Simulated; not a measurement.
**TiCH3+ (triplet): from a generated start to a stationary point**

Computed with an electronic-structure code, Gaussian basis. Level: UKS PBE0/def2-TZVP.

**1. Starting geometry**

5 atoms, charge 1, spin multiplicity 3.

Atoms are counted from 1 here; the program's logs count them from 0.

Bond lengths: Ti1–C2 2.736 Å, C2–H3 1.088 Å, C2–H4 1.088 Å, C2–H5 1.088 Å. Angles: Ti1–C2–H3 101.2°, Ti1–C2–H4 101.2°, Ti1–C2–H5 101.2°, H3–C2–H4 116.3°, H3–C2–H5 116.3°, H4–C2–H5 116.3°.

The start was built by rule and, where that kept it together, relaxed with GFN2-xTB. Sticks and bond lists go by distance. 

**2. The run**

The input, in.yaml:

```yaml
crystal:
  periodic: [false, false, false]
  atoms:
    - {symbol: Ti, position_ang: [-0.664153, 0.004550, 0.003873]}
    - {symbol: C, position_ang: [2.071980, -0.014195, -0.012083]}
    - {symbol: H, position_ang: [2.276287, -1.083050, -0.007909]}
    - {symbol: H, position_ang: [2.292631, 0.522702, 0.908386]}
    - {symbol: H, position_ang: [2.281786, 0.513413, -0.940427]}
basis:
  gaussian: {orbitals: def2-TZVP}
total_charge: 1
magnetization: {spin_polarized: true, initial_magnetization: 2}
hamiltonian: {xc: pbe0}
relax: {f_tol: 0.004, max_steps: 80}
```

The run is started by

```bash
$ dft run in.yaml --threads 1 --pin off --events-out ev --progress --plain --max-ram 2176MiB
```

**Question.** How long does this run take on 1 thread of AMD EPYC 7R43, shared host, and how much memory does it need?

About 71 s, with a peak of 0.28 GiB.
